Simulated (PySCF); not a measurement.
**C7H12: runs on many settings**

Which settings matter for C7H12 (`C=C(/C=C/C)CC`)?

The runs use PySCF 2.14.0, with density-fitted response routines of our own; the level of theory stands in each step. All values are computed, except where a source is named. Atoms count from 0, in the outputs and in this text.

## Step 1: The molecule as given

19 atoms, charge 0, multiplicity 1; geometry from: GFN2-xTB.

Bonds of the start (Å): C0–C1 1.33, C1–C2 1.45, C2–C3 1.33, C3–C4 1.49, C1–C5 1.51, C5–C6 1.53, C0–H7 1.08, C0–H8 1.08, C2–H9 1.08, C3–H10 1.08, C4–H11 1.09, C4–H12 1.09, C4–H13 1.09, C5–H14 1.09, C5–H15 1.09, C6–H16 1.09, C6–H17 1.09, C6–H18 1.09.

## Step 2: Spin-spin couplings: LDA/cc-pVDZ

Job settings and geometry (Å):

```
{"job": {"kind": "j", "xc": "LDA", "basis": "cc-pVDZ", "scf": {"damp": 2.0, "guess": "random", "max_cycle": 78}}, "charge": 0, "multiplicity": 1}
C     -0.161630     1.797699    -1.600965
C     -0.108723     0.658557    -0.909697
C      0.915828     0.471384     0.106089
C      1.114166    -0.612372     0.853269
C      2.191931    -0.734074     1.876167
C     -1.125001    -0.426425    -1.146761
C     -2.221421    -0.392540    -0.080854
H     -0.905449     1.967059    -2.361119
H      0.537320     2.600061    -1.433609
H      1.576768     1.319821     0.241141
H      0.484070    -1.484945     0.750079
H      1.759784    -0.916138     2.860810
H      2.796160     0.168947     1.920421
H      2.839309    -1.580203     1.643812
H     -0.639949    -1.404214    -1.144961
H     -1.580383    -0.281807    -2.128260
H     -1.799287    -0.534067     0.911026
H     -2.730028     0.568904    -0.099498
H     -2.953267    -1.176398    -0.264552
```

Method: LDA/cc-pVDZ indirect spin-spin coupling, non-relativistic, gas phase.

On the command line:

```bash
$ OMP_NUM_THREADS=1 python probes_run.py task.json out
```

The driver reads the jobs from task.json and runs them one after another.

Standard output:

```text
damping 2.00 in the first 6 cycles
start from random orthonormal orbitals
final grid: 142920 points
cycle   1  E = -206.1322720855  dE = -1.502e+02  |g| = 1.025e+01  |ddm| = 6.610e+02
cycle   2  E = -166.9815045723  dE =  3.915e+01  |g| = 9.499e+00  |ddm| = 4.327e+01
cycle   3  E = -126.5233709806  dE =  4.046e+01  |g| = 9.499e+00  |ddm| = 5.589e+01
cycle   4  E = -38.3374192784  dE =  8.819e+01  |g| = 9.230e+00  |ddm| = 3.174e+01
cycle   5  E = -28.7499440316  dE =  9.587e+00  |g| = 9.112e+00  |ddm| = 3.600e+01
cycle   6  E = -4.2215237514  dE =  2.453e+01  |g| = 1.476e+01  |ddm| = 1.622e+02
cycle   7  E = -77.1874327819  dE = -7.297e+01  |g| = 1.392e+01  |ddm| = 1.172e+02
cycle   8  E = -215.4183187648  dE = -1.382e+02  |g| = 9.937e+00  |ddm| = 8.119e+01
cycle   9  E = -230.4683110234  dE = -1.505e+01  |g| = 8.901e+00  |ddm| = 9.747e+01
cycle  10  E = -260.4741260083  dE = -3.001e+01  |g| = 4.004e+00  |ddm| = 8.076e+01
cycle  11  E = -256.8933459036  dE =  3.581e+00  |g| = 5.241e+00  |ddm| = 1.591e+01
cycle  12  E = -269.9094724149  dE = -1.302e+01  |g| = 2.108e+00  |ddm| = 9.560e+00
cycle  13  E = -264.8106094023  dE =  5.099e+00  |g| = 3.678e+00  |ddm| = 1.036e+01
cycle  14  E = -271.0597189549  dE = -6.249e+00  |g| = 9.026e-01  |ddm| = 9.750e+00
cycle  15  E = -271.1974411934  dE = -1.377e-01  |g| = 6.525e-01  |ddm| = 1.689e+00
cycle  16  E = -271.2886871099  dE = -9.125e-02  |g| = 4.193e-01  |ddm| = 1.410e+00
cycle  17  E = -271.3344885526  dE = -4.580e-02  |g| = 1.290e-01  |ddm| = 7.619e-01
cycle  18  E = -271.3382373405  dE = -3.749e-03  |g| = 4.322e-02  |ddm| = 2.465e-01
cycle  19  E = -271.3387304791  dE = -4.931e-04  |g| = 1.781e-02  |ddm| = 1.055e-01
cycle  20  E = -271.3388141450  dE = -8.367e-05  |g| = 5.704e-03  |ddm| = 3.199e-02
cycle  21  E = -271.3388219821  dE = -7.837e-06  |g| = 1.166e-03  |ddm| = 9.804e-03
cycle  22  E = -271.3388222963  dE = -3.141e-07  |g| = 4.177e-04  |ddm| = 2.414e-03
cycle  23  E = -271.3388223484  dE = -5.211e-08  |g| = 6.963e-05  |ddm| = 7.350e-04
cycle  24  E = -271.3388223490  dE = -5.873e-10  |g| = 4.765e-05  |ddm| = 1.836e-04
cycle  25  E = -271.3388223496  dE = -6.175e-10  |g| = 1.344e-05  |ddm| = 9.499e-05
converged SCF energy = -271.3388223496

Indirect spin-spin couplings (Hz)
  i      j    bonds     total        FC       PSO       DSO        SD
  0 C    1 C    1     79.505    87.608    -8.308     0.206         -
  0 C    2 C    2      2.155     2.164     0.007    -0.016         -
  0 C    3 C    3      6.404     5.826     0.661    -0.083         -
  0 C    4 C    4     -0.456    -0.486     0.082    -0.052         -
  0 C    5 C    2      1.756     2.031    -0.252    -0.023         -
  0 C    6 C    3      1.544     1.521     0.058    -0.035         -
  0 C    7 H    1    136.646   135.675     0.252     0.719         -
  0 C    8 H    1    136.447   135.509     0.222     0.716         -
  0 C    9 H    3      4.099     4.302    -0.265     0.063         -
  0 C   10 H    4     -0.827    -0.788     0.275    -0.314         -
  0 C   11 H    5      1.231     1.307     0.138    -0.214         -
  0 C   13 H    5      1.209     1.285     0.135    -0.211         -
  0 C   14 H    3      4.252     4.507     0.178    -0.433         -
  0 C   15 H    3      4.730     4.962    -0.305     0.074         -
  0 C   16 H    4     -0.231    -0.174     0.173    -0.230         -
  1 C    2 C    1     74.738    77.137    -2.677     0.279         -
  1 C    3 C    2      2.009     1.981     0.033    -0.005         -
  1 C    4 C    3      4.885     4.875     0.063    -0.053         -
  1 C    5 C    1     49.664    50.532    -1.133     0.265         -
  1 C    6 C    2     -2.434    -2.262    -0.212     0.040         -
  1 C    7 H    2      1.378     3.182    -1.423    -0.382         -
  1 C    8 H    2      2.120     3.941    -1.427    -0.394         -
  1 C    9 H    2      3.554     4.182    -0.519    -0.109         -
  1 C   10 H    3      2.981     3.073    -0.181     0.089         -
  1 C   11 H    4     -1.241    -1.153     0.118    -0.207         -
  1 C   12 H    4     -0.283    -0.223     0.101    -0.161         -
  1 C   13 H    4     -1.217    -1.130     0.118    -0.205         -
  1 C   14 H    2     -1.736    -1.679    -0.083     0.026         -
  1 C   15 H    2     -0.950    -0.670    -0.274    -0.007         -
  1 C   16 H    3      1.806     1.769    -0.108     0.145         -
  1 C   17 H    3      1.848     1.746    -0.040     0.142         -
  1 C   18 H    3      6.885     7.013     0.232    -0.360         -
  2 C    3 C    1     90.790    98.799    -8.222     0.213         -
  2 C    4 C    2      2.581     2.943    -0.329    -0.033         -
  2 C    5 C    2      2.975     3.096    -0.135     0.015         -
  2 C    6 C    3      0.449     0.443     0.004     0.001         -
  2 C    7 H    3      6.265     6.507     0.214    -0.456         -
  2 C    8 H    3      4.883     4.952    -0.162     0.093         -
  2 C    9 H    1    126.047   124.863     0.142     1.042         -
  2 C   10 H    2      3.946     5.636    -1.337    -0.353         -
  2 C   11 H    3      4.056     4.285     0.105    -0.334         -
  2 C   12 H    3      4.129     4.406    -0.364     0.087         -
  2 C   13 H    3      4.042     4.270     0.113    -0.341         -
  2 C   14 H    3      0.983     1.102    -0.209     0.091         -
  2 C   15 H    3      3.198     3.370     0.215    -0.387         -
  2 C   18 H    4     -0.233    -0.131     0.173    -0.275         -
  3 C    4 C    1     54.298    55.342    -1.230     0.186         -
  3 C    5 C    3      1.838     1.893    -0.084     0.029         -
  3 C    6 C    4     -0.187    -0.199    -0.005     0.017         -
  3 C    7 H    4      0.632     0.669     0.306    -0.343         -
  3 C    8 H    4     -0.502    -0.544     0.293    -0.252         -
  3 C    9 H    2      1.938     3.646    -1.351    -0.357         -
  3 C   10 H    1    127.580   126.524     0.077     0.979         -
  3 C   11 H    2     -3.269    -3.188     0.078    -0.159         -
  3 C   12 H    2     -0.937    -0.583    -0.162    -0.191         -
  3 C   13 H    2     -3.283    -3.195     0.073    -0.161         -
  3 C   14 H    4      0.277     0.275    -0.293     0.295         -
  3 C   16 H    5      0.202     0.104    -0.262     0.360         -
  4 C    7 H    5      0.289     0.355     0.174    -0.241         -
  4 C    8 H    5      0.189     0.205     0.104    -0.120         -
  4 C    9 H    3      5.527     5.650    -0.142     0.018         -
  4 C   10 H    2      4.244     4.495     0.024    -0.275         -
  4 C   11 H    1    115.656   113.964     1.047     0.645         -
  4 C   12 H    1    116.066   114.457     0.940     0.670         -
  4 C   13 H    1    115.648   113.957     1.048     0.643         -
  5 C    6 C    1     39.173    38.986    -0.006     0.193         -
  5 C    7 H    3      4.809     4.884    -0.134     0.059         -
  5 C    8 H    3      6.063     6.309     0.220    -0.466         -
  5 C    9 H    3      2.326     2.510     0.231    -0.415         -
  5 C   10 H    4      0.314     0.182    -0.217     0.349         -
  5 C   14 H    1    124.187   122.496     0.719     0.972         -
  5 C   15 H    1    123.954   122.313     0.694     0.947         -
  5 C   16 H    2     -1.094    -1.163     0.184    -0.114         -
  5 C   17 H    2     -0.943    -0.988     0.172    -0.126         -
  5 C   18 H    2     -0.182    -0.221     0.195    -0.156         -
  6 C    7 H    4     -0.787    -0.765     0.049    -0.072         -
  6 C    8 H    4     -0.915    -0.828     0.199    -0.286         -
  6 C    9 H    4     -0.352    -0.271     0.185    -0.267         -
  6 C   10 H    5      0.381     0.307    -0.158     0.233         -
  6 C   11 H    6     -0.195    -0.177     0.021    -0.039         -
  6 C   13 H    6     -0.224    -0.184     0.105    -0.145         -
  6 C   14 H    2     -1.248    -1.302     0.211    -0.157         -
  6 C   15 H    2     -1.263    -1.277     0.177    -0.164         -
  6 C   16 H    1    113.885   112.306     0.850     0.730         -
  6 C   17 H    1    116.201   114.642     0.859     0.701         -
  6 C   18 H    1    113.473   111.828     0.980     0.665         -
  7 H    8 H    2     -0.204     0.501     2.574    -3.279         -
  7 H    9 H    4     -0.710    -0.097     1.013    -1.626         -
  7 H   11 H    6     -0.927    -0.645     0.600    -0.883         -
  7 H   12 H    6     -0.234     0.016     0.545    -0.795         -
  7 H   13 H    6     -0.884    -0.604     0.590    -0.870         -
  7 H   14 H    4     -0.874    -0.406     0.927    -1.395         -
  7 H   16 H    5     -0.301     0.025     0.741    -1.067         -
  7 H   17 H    5      0.179     0.003    -0.429     0.605         -
  7 H   18 H    5     -0.281    -0.070     0.556    -0.767         -
  8 H    9 H    4      0.165    -0.409    -1.211     1.785         -
  8 H   10 H    5     -0.175     0.226     0.845    -1.246         -
  8 H   11 H    6     -0.804    -0.608     0.449    -0.645         -
  8 H   13 H    6     -0.772    -0.577     0.443    -0.637         -
  8 H   14 H    4     -0.227     0.377     1.152    -1.755         -
  8 H   15 H    4     -0.464     0.152     1.000    -1.616         -
  8 H   16 H    5     -0.279     0.040     0.655    -0.974         -
  8 H   18 H    5     -0.317     0.110     0.956    -1.383         -
  9 H   10 H    3      6.438     7.953     1.546    -3.060         -
  9 H   11 H    4     -1.530    -1.175     0.727    -1.082         -
  9 H   13 H    4     -1.510    -1.147     0.746    -1.109         -
  9 H   14 H    4     -0.735    -0.167     0.996    -1.563         -
  9 H   16 H    5     -0.203     0.064     0.442    -0.709         -
  9 H   17 H    5     -0.245     0.005     0.545    -0.796         -
  9 H   18 H    5     -0.321     0.117     0.975    -1.412         -
 10 H   11 H    3      1.591     1.699     0.489    -0.598         -
 10 H   12 H    3      5.796     6.819     1.827    -2.850         -
 10 H   13 H    3      1.690     1.786     0.468    -0.564         -
 10 H   14 H    5      0.456    -0.427    -2.107     2.990         -
 10 H   15 H    5     -0.363    -0.095     0.658    -0.927         -
 10 H   16 H    6      0.532    -0.165    -1.641     2.337         -
 10 H   17 H    6     -0.239    -0.045     0.489    -0.682         -
 11 H   12 H    2     -7.103    -6.592     2.168    -2.679         -
 11 H   13 H    2    -10.358    -9.915     2.187    -2.629         -
 11 H   14 H    6     -0.241    -0.135     0.300    -0.406         -
 11 H   15 H    6     -0.346    -0.066     0.665    -0.945         -
 11 H   16 H    7      0.194     0.046    -0.444     0.593         -
 12 H   13 H    2     -7.029    -6.513     2.175    -2.691         -
 12 H   14 H    6     -0.161     0.061     0.511    -0.732         -
 12 H   15 H    6     -0.188     0.109     0.677    -0.974         -
 12 H   17 H    7     -0.186    -0.006     0.432    -0.612         -
 12 H   18 H    7     -0.240    -0.002     0.588    -0.826         -
 13 H   15 H    6     -0.334    -0.091     0.570    -0.814         -
 13 H   17 H    7     -0.222     0.010     0.586    -0.818         -
 13 H   18 H    7     -0.188    -0.023     0.432    -0.597         -
 14 H   15 H    2     -6.763    -6.432     1.622    -1.952         -
 14 H   16 H    3      1.472     1.511     0.320    -0.359         -
 14 H   17 H    3      7.537     8.407     1.876    -2.746         -
 14 H   18 H    3      1.704     1.742     0.321    -0.360         -
 15 H   16 H    3      7.909     8.781     1.866    -2.738         -
 15 H   17 H    3      1.884     1.913     0.336    -0.366         -
 15 H   18 H    3      1.447     1.515     0.348    -0.417         -
 16 H   17 H    2     -7.192    -6.748     1.922    -2.366         -
 16 H   18 H    2     -6.995    -6.498     2.040    -2.537         -
 17 H   18 H    2     -7.044    -6.526     2.085    -2.603         -
```

Wall time 32 s (1 thread of INTEL XEON PLATINUM 8581C at 2.10GHz, shared host).

Despite a poor start guess and a damping factor outside the range 0 to 1, the SCF converged in 25 cycles.

The basis is not made for couplings: without tight functions at the nuclei these values are rough.

Beyond four bonds or across contacts, the largest of 1 Hz or more: C0–H11 1.2 Hz, C0–H13 1.2 Hz.

A choice of the couplings up to four bonds, sorted by the number of bonds, with means over like pairs; isotopes 13C, 1H:

```csv
pair,bonds,J (Hz),Fermi contact (Hz),dihedral (°)
C0–H7,1,136.6,135.7,–
C0–H8,1,136.4,135.5,–
C3–H10,1,127.6,126.5,–
C2–H9,1,126.0,124.9,–
C5–H14,1,124.1,122.4,–
C4–H11,1,115.8,114.1,–
C6–H16,1,114.5,112.9,–
C2–C3,1,90.8,98.8,–
C0–C1,1,79.5,87.6,–
H11–H12,2,-8.2,-7.7,–
H16–H17,2,-7.1,-6.6,–
H14–H15,2,-6.8,-6.4,–
C4–H10,2,4.2,4.5,–
C2–H10,2,3.9,5.6,–
C1–H9,2,3.6,4.2,–
C2–C5,2,3.0,3.1,–
C2–C4,2,2.6,2.9,–
C3–H11,2,-2.5,-2.3,–
H9–H10,3,6.4,8.0,-180
C0–C3,3,6.4,5.8,-178
C2–H7,3,6.3,6.5,180
C5–H8,3,6.1,6.3,178
C4–H9,3,5.5,5.7,0
C1–C4,3,4.9,4.9,180
C2–H8,3,4.9,5.0,0
C5–H7,3,4.8,4.9,-2
C0–H14,3,4.5,4.7,–
H9–H11,4,-1.0,-0.8,–
```

The spin-dipole term was not solved, so all couplings lack that part.

## Step 3: Shielding tensors: PBE0/pcSseg-1

Same as in step 2 but for these lines:

```diff
@@ -1,2 +1,2 @@
-{"job": {"kind": "j", "xc": "LDA", "basis": "cc-pVDZ", "scf": {"damp": 2.0, "guess": "random", "max_cycle": 78}}, "charge": 0, "multiplicity": 1}
+{"job": {"kind": "nmr", "xc": "PBE0", "basis": "pcSseg-1", "pop": false, "grid": 4, "scf": {"level_shift": 0.3}}, "charge": 0, "multiplicity": 1}
 C     -0.161630     1.797699    -1.600965
```

Method: GIAO PBE0/pcSseg-1 NMR shielding, non-relativistic, gas phase.

Standard output:

```text
final grid: 388752 points
cycle   1  E = -273.5316377577  dE =  6.618e-01  |g| = 2.735e-01  |ddm| = 3.744e+00
cycle   2  E = -273.5556998315  dE = -2.406e-02  |g| = 9.671e-02  |ddm| = 3.302e-01
cycle   3  E = -273.5583936032  dE = -2.694e-03  |g| = 3.325e-02  |ddm| = 1.122e-01
cycle   4  E = -273.5587386678  dE = -3.451e-04  |g| = 1.059e-02  |ddm| = 4.225e-02
cycle   5  E = -273.5587831479  dE = -4.448e-05  |g| = 2.501e-03  |ddm| = 1.740e-02
cycle   6  E = -273.5587880747  dE = -4.927e-06  |g| = 1.056e-03  |ddm| = 7.053e-03
cycle   7  E = -273.5587890418  dE = -9.671e-07  |g| = 5.210e-04  |ddm| = 3.049e-03
cycle   8  E = -273.5587892719  dE = -2.301e-07  |g| = 2.283e-04  |ddm| = 1.491e-03
cycle   9  E = -273.5587893292  dE = -5.733e-08  |g| = 1.133e-04  |ddm| = 7.429e-04
cycle  10  E = -273.5587893442  dE = -1.506e-08  |g| = 5.943e-05  |ddm| = 3.469e-04
cycle  11  E = -273.5587893485  dE = -4.221e-09  |g| = 3.030e-05  |ddm| = 1.739e-04
cycle  12  E = -273.5587893496  dE = -1.133e-09  |g| = 1.665e-05  |ddm| = 8.467e-05
cycle  13  E = -273.5587893499  dE = -2.987e-10  |g| = 1.086e-05  |ddm| = 4.210e-05
level shift removed, Fock matrix diagonalised once more
converged SCF energy = -273.5587893499

GIAO shielding tensors (ppm)
atom      isotropic    diamagn.    paramagn.     s11        s22        s33       span
  0 C       66.000     252.949    -186.949    -30.262     85.172    143.090    173.352
  1 C       29.936     260.010    -230.074    -88.041     17.007    160.843    248.884
  2 C       47.697     255.268    -207.571    -54.264     70.693    126.663    180.928
  3 C       53.698     258.510    -204.812    -50.703     48.689    163.108    213.811
  4 C      164.023     246.624     -82.601    151.441    154.799    185.831     34.390
  5 C      155.991     247.015     -91.024    143.789    153.208    170.976     27.187
  6 C      168.342     248.034     -79.692    152.606    165.939    186.480     33.874
  7 H       26.526      31.513      -4.987     23.670     25.053     30.855      7.186
  8 H       26.623      32.126      -5.503     24.060     25.288     30.521      6.461
  9 H       25.421      35.004      -9.583     23.226     23.635     29.402      6.176
 10 H       25.770      35.621      -9.851     22.994     23.357     30.959      7.965
 11 H       29.620      28.172       1.448     25.688     27.732     35.441      9.752
 12 H       29.892      29.364       0.528     26.154     29.158     34.365      8.211
 13 H       29.647      27.561       2.086     25.671     27.513     35.758     10.087
 14 H       29.277      32.267      -2.990     26.250     28.261     33.321      7.071
 15 H       29.557      31.478      -1.921     25.409     28.435     34.827      9.417
 16 H       30.348      31.922      -1.574     25.303     30.908     34.833      9.530
 17 H       30.836      30.472       0.364     26.879     29.236     36.393      9.515
 18 H       30.589      29.202       1.387     26.721     27.412     37.635     10.914
```

Run time: 67 s. Hardware: 1 thread of INTEL XEON PLATINUM 8581C at 2.10GHz, shared host; peak memory 0.78 GiB.

Shifts follow as δ = σ(reference) − σ, with reference shieldings (ppm) from runs at the same level and on the same kind of geometry: 1H TMS 31.72, 13C TMS 186.9. The references are single molecules in the gas phase. Atoms listed in one row are averaged.

```
        atoms                           environment  σ (ppm)  δ (ppm)  δ scaled to CDCl3
           C1       fully substituted alkene carbon     29.9    157.0              151.3
           C2                             alkene CH     47.7    139.2              134.0
           C3                             alkene CH     53.7    133.2              128.1
           C0                  terminal =CH2 carbon     66.0    120.9              116.1
           C5                       allylic sp3 CH2    156.0     30.9               28.3
           C4                 allylic methyl carbon    164.0     22.9               20.4
           C6                         methyl carbon    168.3     18.6               16.2
           H9              hydrogen on an alkene CH    25.42     6.30               6.04
          H10              hydrogen on an alkene CH    25.77     5.95               5.71
           H7    hydrogen on a terminal =CH2 carbon    26.53     5.19               5.00
           H8    hydrogen on a terminal =CH2 carbon    26.62     5.09               4.91
     H14, H15        hydrogen on an allylic sp3 CH2    29.42     2.30               2.27
H11, H12, H13  hydrogen on an allylic methyl carbon    29.72     2.00               1.99
H16, H17, H18           hydrogen on a methyl carbon    30.59     1.13               1.17
```

The scaled column applies a straight-line fit of computed shieldings to shifts measured in CDCl3 (root-mean-square error 0.16 ppm for H, 1.9 ppm for C).

(Part 1 of 2 ends here.)

Hardware for the timed runs behind this: one thread of Intel Xeon Platinum 8581C. The machines were shared with other jobs.
